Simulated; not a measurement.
**KBr: the cell at several levels of theory**

Aim: relax a free-standing honeycomb monolayer of KBr with PBE, r2SCAN, PBEsol, LDA and HSE06 and see how far the functionals disagree on the cell. This is a trial cell built on a prototype, not taken from a measured structure, and it needn't be the compound's ground state.

Program: an electronic-structure code. PAW datasets, plane waves, zero pressure. (Calculated; spin-unpolarised; the phase may be known or hypothetical.)

## (1) The system as given

The sheet's in-plane cell has a = 4.950 Å, b = 4.950 Å (γ = 120.0°), and its outermost atoms lie 0.40 Å apart along the normal. K has 3 Br at 2.89 Å; Br has 3 K at 2.89 Å.

The structure in full:

```
K Br
1.0
     4.95001    0.00000    0.00000
    -2.47501    4.28683    0.00000
     0.00000    0.00000   16.00000
K Br
1 1
Direct
  0.33333 0.66667 0.50000
  0.66667 0.33333 0.52500
```
Periodic in the plane only; c spans the vacuum.

## (2) Relaxing with PBE

The input, input.yaml:

```yaml
crystal:
  lattice:
    - [4.9500100935, 0.0, 0.0]
    - [-2.4750050468, 4.28683449, 0.0]
    - [0.0, 0.0, 16.0]
  atoms:
    - { symbol: K, position: [0.3333333333, 0.6666666667, 0.5] }
    - { symbol: Br, position: [0.6666666667, 0.3333333333, 0.525] }
  periodic: [true, true, false]
kpoints:
  mp_grid: { grid: [6, 6, 1] }
hamiltonian:
  xc: pbe
scf:
  occupations: { method: fermi_dirac, width: 0.02 }
relax:
  f_tol: 0.005
  cell: {}
```

Standard output:

```text
Warning: crystal.periodic: the lattice vector that does not repeat stood 0.000° off the slab's normal, 16.000 Å along it as the deck builds it. The run solves the slab on a vector along the normal, 24.600 Å long, with every atom where it was (on the deck's vector they left 15.60 Å outside them, and the widest stretch free of ions among them is 0.40 Å). A fractional position that the run reports is one of the run's cell, which starts as this one, and not of the deck's: it goes into a deck with that cell's vectors. The slab on that cell runs as it stands in a deck that lists each atom with its symbol and moment, types crystal.periodic and leaves out crystal.checkpoint, crystal.saddle_side, crystal.structure_sha256, crystal.space_group, crystal.setting, crystal.reduce_to_primitive, crystal.supercell, crystal.defects and each atom's wyckoff. Where those keys changed the vectors of the plane, lay the indices of each lattice_plane and lattice_line anew on these rows. Along the normal they count this vector already. An outside_sphere can name other atoms there (type this run's as sites). In the order of the run's atom list the slab is: crystal.lattice: [[4.9500100935, 0.0, 0.0], [-2.4750050468, 4.28683449, 0.0], [0.0, -0.0, 24.6]]; position: [0.33333333330000003, 0.6666666667000001, 0.3252032520325203]; position: [0.6666666667000001, 0.3333333333, 0.34146341463414637];
crystal.periodic: the lattice vector that does not repeat stood 0.000° off the slab's normal, 16.000 Å along it as the deck builds it. The run solves the slab on a vector along the normal, 24.600 Å long, with every atom where it was (on the deck's vector they left 15.60 Å outside them, and the widest stretch free of ions among them is 0.40 Å). A fractional position that the run reports is one of the run's cell, which starts as this one, and not of the deck's: it goes into a deck with that cell's vectors. The slab on that cell runs as it stands in a deck that lists each atom with its symbol and moment, types crystal.periodic and leaves out crystal.checkpoint, crystal.saddle_side, crystal.structure_sha256, crystal.space_group, crystal.setting, crystal.reduce_to_primitive, crystal.supercell, crystal.defects and each atom's wyckoff. Where those keys changed the vectors of the plane, lay the indices of each lattice_plane and lattice_line anew on these rows. Along the normal they count this vector already. An outside_sphere can name other atoms there (type this run's as sites). In the order of the run's atom list the slab is: crystal.lattice: [[4.9500100935, 0.0, 0.0], [-2.4750050468, 4.28683449, 0.0], [0.0, -0.0, 24.6]]; position: [0.33333333330000003, 0.6666666667000001, 0.3252032520325203]; position: [0.6666666667000001, 0.3333333333, 0.34146341463414637];
Engine: dft, x86_64-unknown-linux-gnu
Pseudopotentials: kind: paw
Pseudopotential: K, paw, valence charge 9, recommended cutoff 420 eV (normal), K.paw
Pseudopotential: Br, paw, valence charge 7, recommended cutoff 420 eV (normal), Br.paw
Functional definition: PBE
  parameter kappa = 0.804
  parameter beta = 0.06672455060314922
  exchange = pbe_x(kappa = kappa, mu = beta*pi^2/3)
  correlation = pbe_c(beta = beta)
Crystal: 2 atoms, lattice volume = 522.009 Å³
Basis set: ecut = 420 eV, 10193 PW (Γ), exchange–correlation on 72×72×360 points (8 copies of the dense FFT grid, shifted against one another)
Bands: 12, of which v1, the nominal top of the filled ones, is band 8 counted from 1 (7 counted from 0)
Symmetry: 6 space group operations
Space group: P3m1 (ITA 156), of the structure as read, at distance tolerance 8.1e-5 Å
k-points: 7 of 36 (time reversal used)
Non-local potential: K, projectors of the file, l = 0: 3, l = 1: 2, l = 2: 2
Non-local potential: Br, projectors of the file, l = 0: 2, l = 1: 2, l = 2: 2
PAW form: soft (Blöchl's): semilocal exchange-correlation on the pseudo side does not see the compensation charge
PAW one-centre angular grid: K, 110 points (default); XC on 64 Gauss nodes
PAW one-centre angular grid: Br, 110 points (default); XC on 64 Gauss nodes
Initial density: superposition of atomic densities (neutral atoms: chi_scale 0, normalization atom), corrected by the library's trained network
Initial wavefunctions: pseudopotential atomic-orbital guess
Functional: x = pbe(κ = 0.804, μ = 0.2195149727645171), c = pbe(β = 0.06672455060314922)
SCF iter   1: F=—  HF=-4323.829185 eV  |F-HF|=—  |Δ(HF+E_count)|=         —  Δρ=2.05e-4  dr2=4.53e-4  ethr=1.77e-3  ⟨swp⟩=12.3  Hψ=811  notcnv=0
preconditioner: auto → Resta (q_TF=auto, 1.526 Å⁻¹)  ε∞=1.2  [insulator: Δε(μ)=4.365 eV  Ē_g=13.105 eV  σ=0.020 eV  W_gap=1.00  n_scr=28 (ndim 8)  ℏωp=6.1 eV  f_vac=0.820  D(μ)=0.00/eV (n_scr^D=0)  ε∞_Penn≈1.2  vacuum switching on, ρ_ref=1.2e-2 e/Å³]
SCF iter   2: F=—  HF=-4323.831147 eV  |F-HF|=—  |Δ(HF+E_count)|=   1.96e-3  Δρ=9.72e-5  dr2=9.22e-5  ethr=2.83e-6  ⟨swp⟩=4.6  Hψ=304  notcnv=0
SCF iter   3: F=—  HF=-4323.831955 eV  |F-HF|=—  |Δ(HF+E_count)|=   8.08e-4  Δρ=3.97e-5  dr2=2.01e-5  ethr=5.76e-7  ⟨swp⟩=3.1  Hψ=182  notcnv=0
SCF iter   4: F=—  HF=-4323.832002 eV  |F-HF|=—  |Δ(HF+E_count)|=   4.64e-5  Δρ=7.39e-6  dr2=7.79e-7  ethr=1.26e-7  ⟨swp⟩=2.3  Hψ=155  notcnv=0
iter 5 did not close the SCF: its close was put off for the readings that it lacked (scf_convergence_deferred on its scf_iter line)
SCF iter   5: F=-4323.832008 eV  HF=-4323.832008 eV  |F-HF|=1.70e-7  |Δ(HF+E_count)|=   5.95e-6  Δρ=2.70e-6  dr2=4.01e-8  ethr=4.87e-9  ⟨swp⟩=3.3  Hψ=180  notcnv=0
SCF iter   6: F=-4323.832008 eV  HF=-4323.832008 eV  |F-HF|=4.98e-9  |Δ(HF+E_count)|=   1.78e-7  Δρ=6.34e-7  dr2=2.24e-9  ethr=2.51e-10  ⟨swp⟩=3.3  Hψ=359  notcnv=0
SCF 1 converged in 6 iterations: F = -4323.832008 eV  dr2 = 2.24e-9
relax step   1: F+E_penalty+E_count = -4323.83200777 eV  Δ(F+E_penalty+E_count) = +0.000e0 eV  max|allowed force component| = 6.044e-2 eV/Å  Δτ_max = 0.0000 Å  P = +2.124 N/m  Ω = 522.009 Å³  fix = [c, alpha, beta]  reactions: c +0.000 N/m  (6 SCF iters, dr2 threshold 1.00e-7 eV, accepted)
Crystal: 2 atoms, lattice volume = 554.016 Å³
Basis set: ecut = 420 eV, 10889 PW (Γ), exchange–correlation on 72×72×360 points (8 copies of the dense FFT grid, shifted against one another)
Initial density: handed on by an earlier stage of this run
Initial wavefunctions: those handed on with the density
iter 1 solved again at ethr=2.71e-5 eV; its pass at ethr=3.10e-3 eV (dr2=4.33e-3 eV) is discarded
SCF iter   1: F=—  HF=-4323.964676 eV  |F-HF|=—  |Δ(HF+E_count)|=         —  Δρ=5.20e-4  dr2=4.47e-3  ethr=2.71e-5  ⟨swp⟩=3.7  Hψ=888  notcnv=0
preconditioner: auto → Resta (q_TF=auto, 1.511 Å⁻¹)  ε∞=1.2  [insulator: Δε(μ)=4.415 eV  Ē_g=13.080 eV  σ=0.020 eV  W_gap=1.00  n_scr=28 (ndim 8)  ℏωp=5.9 eV  f_vac=0.823  D(μ)=0.00/eV (n_scr^D=0)  ε∞_Penn≈1.2  vacuum switching on, ρ_ref=1.2e-2 e/Å³]
SCF iter   2: F=—  HF=-4323.964295 eV  |F-HF|=—  |Δ(HF+E_count)|=   3.82e-4  Δρ=2.16e-4  dr2=5.58e-4  ethr=2.71e-5  ⟨swp⟩=3.3  Hψ=163  notcnv=0
SCF iter   3: F=—  HF=-4323.964496 eV  |F-HF|=—  |Δ(HF+E_count)|=   2.01e-4  Δρ=6.30e-5  dr2=5.63e-5  ethr=3.49e-6  ⟨swp⟩=4.1  Hψ=185  notcnv=0
SCF iter   4: F=—  HF=-4323.964522 eV  |F-HF|=—  |Δ(HF+E_count)|=   2.66e-5  Δρ=1.98e-5  dr2=5.69e-6  ethr=3.52e-7  ⟨swp⟩=3.0  Hψ=169  notcnv=0
SCF iter   5: F=—  HF=-4323.964522 eV  |F-HF|=—  |Δ(HF+E_count)|=   6.77e-7  Δρ=7.94e-6  dr2=4.60e-7  ethr=3.56e-8  ⟨swp⟩=2.7  Hψ=140  notcnv=0
SCF iter   6: F=-4323.964522 eV  HF=-4323.964522 eV  |F-HF|=8.86e-9  |Δ(HF+E_count)|=   2.63e-8  Δρ=1.86e-6  dr2=1.23e-8  ethr=1.25e-9  ⟨swp⟩=5.3  Hψ=326  notcnv=0
SCF 2 converged in 6 iterations: F = -4323.964522 eV  dr2 = 1.23e-8
relax step   2: F+E_penalty+E_count = -4323.96452166 eV  Δ(F+E_penalty+E_count) = -1.325e-1 eV  max|allowed force component| = 4.476e-2 eV/Å  Δτ_max = 0.0097 Å  P = +1.197 N/m  Ω = 554.016 Å³  energy of the carried Pulay correction = -1.446e-4 eV  fix = [c, alpha, beta]  reactions: c +0.000 N/m  (6 SCF iters, dr2 threshold 2.00e-7 eV, accepted)
Crystal: 2 atoms, lattice volume = 607.886 Å³
Basis set: ecut = 420 eV, 11813 PW (Γ), exchange–correlation on 72×72×360 points (8 copies of the dense FFT grid, shifted against one another)
iter 1 solved again at ethr=4.93e-4 eV; its pass at ethr=3.10e-3 eV (dr2=7.89e-2 eV) is discarded
SCF iter   1: F=—  HF=-4324.094663 eV  |F-HF|=—  |Δ(HF+E_count)|=         —  Δρ=1.29e-3  dr2=7.81e-2  ethr=4.93e-4  ⟨swp⟩=1.4  Hψ=897  notcnv=0
preconditioner: auto → Resta (q_TF=auto, 1.488 Å⁻¹)  ε∞=1.2  [insulator: Δε(μ)=4.494 eV  Ē_g=13.086 eV  σ=0.020 eV  W_gap=1.00  n_scr=40 (ndim 8)  ℏωp=5.6 eV  f_vac=0.827  D(μ)=0.00/eV (n_scr^D=0)  ε∞_Penn≈1.2  vacuum switching on, ρ_ref=1.2e-2 e/Å³]
SCF iter   2: F=—  HF=-4324.076753 eV  |F-HF|=—  |Δ(HF+E_count)|=   1.79e-2  Δρ=8.42e-4  dr2=7.42e-3  ethr=4.88e-4  ⟨swp⟩=3.9  Hψ=264  notcnv=0
SCF iter   3: F=—  HF=-4324.077321 eV  |F-HF|=—  |Δ(HF+E_count)|=   5.68e-4  Δρ=2.82e-4  dr2=1.29e-3  ethr=4.64e-5  ⟨swp⟩=4.3  Hψ=217  notcnv=0
SCF iter   4: F=—  HF=-4324.078576 eV  |F-HF|=—  |Δ(HF+E_count)|=   1.26e-3  Δρ=6.55e-5  dr2=3.12e-5  ethr=8.08e-6  ⟨swp⟩=4.7  Hψ=200  notcnv=0
SCF iter   5: F=—  HF=-4324.078650 eV  |F-HF|=—  |Δ(HF+E_count)|=   7.43e-5  Δρ=2.07e-5  dr2=2.81e-6  ethr=1.95e-7  ⟨swp⟩=2.9  Hψ=184  notcnv=0
SCF iter   6: F=-4324.078650 eV  HF=-4324.078650 eV  |F-HF|=6.83e-8  |Δ(HF+E_count)|=   1.14e-8  Δρ=3.73e-6  dr2=1.12e-7  ethr=1.25e-9  ⟨swp⟩=4.4  Hψ=411  notcnv=0
SCF 3 converged in 6 iterations: F = -4324.078650 eV  dr2 = 1.12e-7
relax step   3: F+E_penalty+E_count = -4324.07864990 eV  Δ(F+E_penalty+E_count) = -1.141e-1 eV  max|allowed force component| = 1.043e-2 eV/Å  Δτ_max = 0.1758 Å  P = +0.284 N/m  Ω = 607.886 Å³  energy of the carried Pulay correction = -3.696e-4 eV  fix = [c, alpha, beta]  reactions: c +0.000 N/m  (6 SCF iters, dr2 threshold 2.00e-7 eV, accepted)
Crystal: 2 atoms, lattice volume = 626.159 Å³
Basis set: ecut = 420 eV, 12149 PW (Γ), exchange–correlation on 72×72×360 points (8 copies of the dense FFT grid, shifted against one another)
iter 1 solved again at ethr=4.71e-5 eV; its pass at ethr=3.10e-3 eV (dr2=7.54e-3 eV) is discarded
SCF iter   1: F=—  HF=-4324.085078 eV  |F-HF|=—  |Δ(HF+E_count)|=         —  Δρ=3.84e-4  dr2=7.62e-3  ethr=4.71e-5  ⟨swp⟩=2.9  Hψ=873  notcnv=0
preconditioner: auto → Resta (q_TF=auto, 1.481 Å⁻¹)  ε∞=1.2  [insulator: Δε(μ)=4.394 eV  Ē_g=13.181 eV  σ=0.020 eV  W_gap=1.00  n_scr=40 (ndim 8)  ℏωp=5.6 eV  f_vac=0.824  D(μ)=0.00/eV (n_scr^D=0)  ε∞_Penn≈1.2  vacuum switching on, ρ_ref=1.3e-2 e/Å³]
SCF iter   2: F=—  HF=-4324.083829 eV  |F-HF|=—  |Δ(HF+E_count)|=   1.25e-3  Δρ=2.41e-4  dr2=6.31e-4  ethr=4.71e-5  ⟨swp⟩=3.4  Hψ=171  notcnv=0
SCF iter   3: F=—  HF=-4324.084058 eV  |F-HF|=—  |Δ(HF+E_count)|=   2.29e-4  Δρ=8.69e-5  dr2=1.09e-4  ethr=3.95e-6  ⟨swp⟩=2.9  Hψ=150  notcnv=0
SCF iter   4: F=—  HF=-4324.084202 eV  |F-HF|=—  |Δ(HF+E_count)|=   1.44e-4  Δρ=3.46e-5  dr2=4.85e-6  ethr=6.80e-7  ⟨swp⟩=3.4  Hψ=187  notcnv=0
SCF iter   5: F=—  HF=-4324.084202 eV  |F-HF|=—  |Δ(HF+E_count)|=   3.50e-8  Δρ=9.51e-6  dr2=7.37e-7  ethr=3.03e-8  ⟨swp⟩=2.1  Hψ=137  notcnv=0
SCF iter   6: F=-4324.084202 eV  HF=-4324.084202 eV  |F-HF|=4.75e-8  |Δ(HF+E_count)|=   1.94e-8  Δρ=3.29e-6  dr2=8.82e-8  ethr=1.17e-9  ⟨swp⟩=5.1  Hψ=310  notcnv=0
SCF 4 converged in 6 iterations: F = -4324.084202 eV  dr2 = 8.82e-8
relax step   4: F+E_penalty+E_count = -4324.08420197 eV  Δ(F+E_penalty+E_count) = -5.552e-3 eV  max|allowed force component| = 3.649e-2 eV/Å  Δτ_max = 0.0566 Å  P = +0.020 N/m  Ω = 626.159 Å³  energy of the carried Pulay correction = -4.411e-4 eV  fix = [c, alpha, beta]  reactions: c +0.000 N/m  (6 SCF iters, dr2 threshold 1.86e-7 eV, accepted)
Crystal: 2 atoms, lattice volume = 627.695 Å³
Basis set: ecut = 420 eV, 12197 PW (Γ), exchange–correlation on 72×72×360 points (8 copies of the dense FFT grid, shifted against one another)
iter 1 solved again at ethr=2.05e-5 eV; its pass at ethr=3.10e-3 eV (dr2=3.28e-3 eV) is discarded
SCF iter   1: F=—  HF=-4324.086251 eV  |F-HF|=—  |Δ(HF+E_count)|=         —  Δρ=2.24e-4  dr2=3.13e-3  ethr=2.05e-5  ⟨swp⟩=2.7  Hψ=787  notcnv=0
preconditioner: auto → Resta (q_TF=auto, 1.480 Å⁻¹)  ε∞=1.2  [insulator: Δε(μ)=4.388 eV  Ē_g=13.196 eV  σ=0.020 eV  W_gap=1.00  n_scr=40 (ndim 8)  ℏωp=5.5 eV  f_vac=0.821  D(μ)=0.00/eV (n_scr^D=0)  ε∞_Penn≈1.2  vacuum switching on, ρ_ref=1.3e-2 e/Å³]
SCF iter   2: F=—  HF=-4324.085648 eV  |F-HF|=—  |Δ(HF+E_count)|=   6.02e-4  Δρ=1.63e-4  dr2=2.68e-4  ethr=1.96e-5  ⟨swp⟩=3.6  Hψ=155  notcnv=0
SCF iter   3: F=—  HF=-4324.085698 eV  |F-HF|=—  |Δ(HF+E_count)|=   4.93e-5  Δρ=5.10e-5  dr2=4.04e-5  ethr=1.68e-6  ⟨swp⟩=3.3  Hψ=185  notcnv=0
SCF iter   4: F=—  HF=-4324.085766 eV  |F-HF|=—  |Δ(HF+E_count)|=   6.77e-5  Δρ=1.73e-5  dr2=4.60e-6  ethr=2.53e-7  ⟨swp⟩=2.6  Hψ=128  notcnv=0
SCF iter   5: F=—  HF=-4324.085769 eV  |F-HF|=—  |Δ(HF+E_count)|=   3.92e-6  Δρ=3.31e-6  dr2=1.09e-7  ethr=2.88e-8  ⟨swp⟩=2.7  Hψ=149  notcnv=0
SCF iter   6: F=-4324.085770 eV  HF=-4324.085770 eV  |F-HF|=1.12e-9  |Δ(HF+E_count)|=   1.21e-7  Δρ=4.45e-7  dr2=1.24e-9  ethr=5.20e-10  ⟨swp⟩=5.0  Hψ=305  notcnv=0
SCF 5 converged in 6 iterations: F = -4324.085770 eV  dr2 = 1.24e-9
relax step   5: F+E_penalty+E_count = -4324.08576955 eV  Δ(F+E_penalty+E_count) = -1.568e-3 eV  max|allowed force component| = 3.603e-3 eV/Å  Δτ_max = 0.0379 Å  P = +0.005 N/m  Ω = 627.695 Å³  energy of the carried Pulay correction = -4.470e-4 eV  fix = [c, alpha, beta]  reactions: c +0.000 N/m  (6 SCF iters, dr2 threshold 8.32e-8 eV, accepted)
Basis set: ecut = 420 eV, 12197 PW (Γ), exchange–correlation on 80×80×360 points (8 copies of the dense FFT grid, shifted against one another)
Initial wavefunctions: pseudopotential atomic-orbital guess (no wavefunctions were taken with the density)
iter 1 solved again at ethr=7.09e-8 eV; its pass at ethr=3.10e-3 eV (dr2=1.13e-5 eV) is discarded
SCF iter   1: F=—  HF=-4324.086457 eV  |F-HF|=—  |Δ(HF+E_count)|=         —  Δρ=2.99e-5  dr2=6.41e-7  ethr=7.09e-8  ⟨swp⟩=5.7  Hψ=1109  notcnv=0
preconditioner: auto → Resta (q_TF=auto, 1.480 Å⁻¹)  ε∞=1.2  [insulator: Δε(μ)=4.365 eV  Ē_g=13.167 eV  σ=0.020 eV  W_gap=1.00  n_scr=40 (ndim 8)  ℏωp=5.5 eV  f_vac=0.821  D(μ)=0.00/eV (n_scr^D=0)  ε∞_Penn≈1.2  vacuum switching on, ρ_ref=1.3e-2 e/Å³]
SCF iter   2: F=—  HF=-4324.086431 eV  |F-HF|=—  |Δ(HF+E_count)|=   2.54e-5  Δρ=1.52e-5  dr2=1.56e-7  ethr=4.01e-9  ⟨swp⟩=2.3  Hψ=135  notcnv=0
SCF iter   3: F=—  HF=-4324.086438 eV  |F-HF|=—  |Δ(HF+E_count)|=   6.54e-6  Δρ=1.06e-6  dr2=6.44e-9  ethr=9.74e-10  ⟨swp⟩=2.0  Hψ=149  notcnv=0
SCF iter   4: F=—  HF=-4324.086438 eV  |F-HF|=—  |Δ(HF+E_count)|=   5.35e-8  Δρ=2.53e-7  dr2=1.44e-10  ethr=4.03e-11  ⟨swp⟩=3.1  Hψ=155  notcnv=0
SCF iter   5: F=-4324.086438 eV  HF=-4324.086438 eV  |F-HF|=4.37e-10  |Δ(HF+E_count)|=  6.16e-10  Δρ=6.31e-8  dr2=7.77e-12  ethr=1.00e-12  ⟨swp⟩=12.1  Hψ=626  notcnv=0
SCF 6 converged in 5 iterations: F = -4324.086438 eV  dr2 = 7.77e-12
relax step   6: F+E_penalty+E_count = -4324.08643809 eV  Δ(F+E_penalty+E_count) = -6.685e-4 eV  max|allowed force component| = 3.614e-3 eV/Å  Δτ_max = 0.0000 Å  P = +0.013 N/m  Ω = 627.695 Å³  fix = [c, alpha, beta]  reactions: c +0.000 N/m  stress off target by 1.29e-2 N/m on what of the cell is left free  SCF on the basis re-selected at this cell (its energy is not comparable with the rows above)  (5 SCF iters)
basis re-selected at this cell: Δ(F+E_penalty+E_count) = -6.685e-4 eV, ΔP = +0.008 N/m vs the last step (what re-selecting the basis moved, of the pressure what is left beyond the Pulay correction that the steps carried, after the strain that the cell walked since its last selection, with what the two solves' SCF thresholds leave and, on support functions, any second-order correction that the steps lacked; it is no measure of the basis error at this ecutwfc). The dense FFT grid was sized anew with the basis: this SCF ran on 40×40×180 points, the steps before it on 36×36×180, so part of this shift can come from that change (see relax.cell in the input reference). This SCF's stress stands 1.29e-2 N/m from its target on what of the cell is left free (relax.cell.stress_2d_tol is 5.00e-2 N/m) and its largest allowed force component is 3.61e-3 eV/Å (relax.f_tol is 5.00e-3 eV/Å): within both
SCF converged after 5 iterations
Free energy (F): -4324.086438 eV
Harris-Foulkes:  -4324.086438 eV  (|F-HF|=4.37e-10)
Internal energy: -4324.086438 eV  (E = F + TS)
E sigma→0 (E₀):  -4324.086438 eV
Fermi energy:    -3.724436 eV
--- Per-component energies (eV) ---
  E_band       = -247.406016
  E_kinetic    = 387.676214
  E_local      = -5937.518291  (includes V_loc(G=0)·N_el)
  E_nonlocal   = 82.784879
  E_hartree    = 2764.485490
  E_xc         = -400.128710
  E_vxc        = -268.970820  (∫ρ·V_xc dr)
  E_paw        = -3028.370771  (= ΣΔE_a)
  E_vpaw       = -40.349004  (= ΣTr[D̂ρ^β])
  E_aug_tail   = -0.000003  (compensation charges beyond the density's cutoff)
  E_ewald      = 1806.984755
  E_smearing   = -0.000000  (= −TS)
  E_closure    = -0.000000  (closes the sum)
  Σ components = -4324.086438   (vs F -4324.086438, Δ=0.00e0)
--- Forces (eV/Å), atoms counted from 1 ---
  atom   1  K      0.00000000    -0.00000000    -0.00361460
  atom   2  Br    -0.00000000     0.00000000     0.00361382
  max |Σ_I F_I| component: 7.82e-7 eV/Å
--- 2D stress c σ (N/m, compression-positive) ---
        0.012921       0.000000      -0.000000
        0.000000       0.012921       0.000000
       -0.000000       0.000000       0.000000
  P = ½ c Tr σ = 0.0129 N/m
--- Band table (eV; the first three rows and the last of 7) ---
  k-point 0: bands = ["-34.2468", "-17.8605", "-17.8131", "-17.7148", "-17.7148", "-6.1479", "-6.1479", "-5.9670", "-1.5737 (-1.5737°)", "-0.3478 (-0.3529°)", "0.2084", "0.6201"]
  k-point 1: bands = ["-34.2467", "-18.0317", "-17.8127", "-17.7165", "-17.5331", "-6.2213", "-6.1276", "-5.9609", "-1.2860 (-1.2860°)", "-0.2031 (-0.2070°)", "0.4260", "0.7836"]
  k-point 2: bands = ["-34.2463", "-18.1917", "-17.8117", "-17.7200", "-17.3523", "-6.3486", "-6.0866", "-5.9484", "-0.5782 (-0.5782°)", "0.1910 (0.1896°)", "0.9748", "1.1476"]
  k-point 6: bands = ["-34.2460", "-18.2734", "-17.8109", "-17.7291", "-17.2486", "-6.3440", "-6.1495", "-5.9383", "0.3990 (0.3990°)", "0.6138 (0.6138°)", "0.7443", "1.1131"]
  ° read free of the cell's end (the report's vacuum.weakly_bound_levels)
--- Relaxed structure (5 steps of the walk, 5 accepted, 1 SCFs on fresh bases) ---
  F+E_penalty+E_count = -4324.08643809 eV   max|allowed force component| = 3.614e-3 eV/Å   (the final SCF, on the basis selected at the relaxed cell)
  cell:  # Å, volume = 627.6954 Å³
    - [5.42802226763872, 3.165511038842128e-11, 1.1821884507940499e-80]
    - [-2.7140111338467743, 4.700805176066919, -1.8258403111971925e-80]
    - [5.875106381660106e-80, -7.08559049376259e-80, 24.6]
  atoms:
    - { symbol: K, position: [0.33333333333333337, 0.6666666666666667, 0.3335017674029633] }
    - { symbol: Br, position: [0.6666666666666667, 0.33333333333333337, 0.3331648992637034] }
```

Wall time 12 s (1 × NVIDIA H100 80GB HBM3 with 2 threads of AMD EPYC 7R13 (Zen 3), shared host); peak host memory 1.4 GiB.

Ionic steps:

```
step  energy change (meV/atom)  largest force (eV/Å)  area (Å²/atom)
   1                       0.0                0.0604          10.610
   2                     -66.3                0.0448          11.260
   3                    -123.3                0.0104          12.355
   4                    -126.1                0.0365          12.727
   5                    -126.9                0.0036          12.758
   6                    -127.2                0.0036          12.758
```

The table lists every geometry solved, with passes on a fresh basis, whose energies don't compare exactly with the rows above.

|  | before | after | change |
| --- | --- | --- | --- |
| a (Å) | 4.950 | 5.428 | +9.66 % |
| area (Å²/atom) | 10.610 | 12.758 | +20.25 % |
| shortest distance (Å) | 2.886 | 3.134 | +8.60 % |
| thickness (Å) | 0.400 | 0.008 | -0.392 Å |

(Part 1 of 2 ends here.)
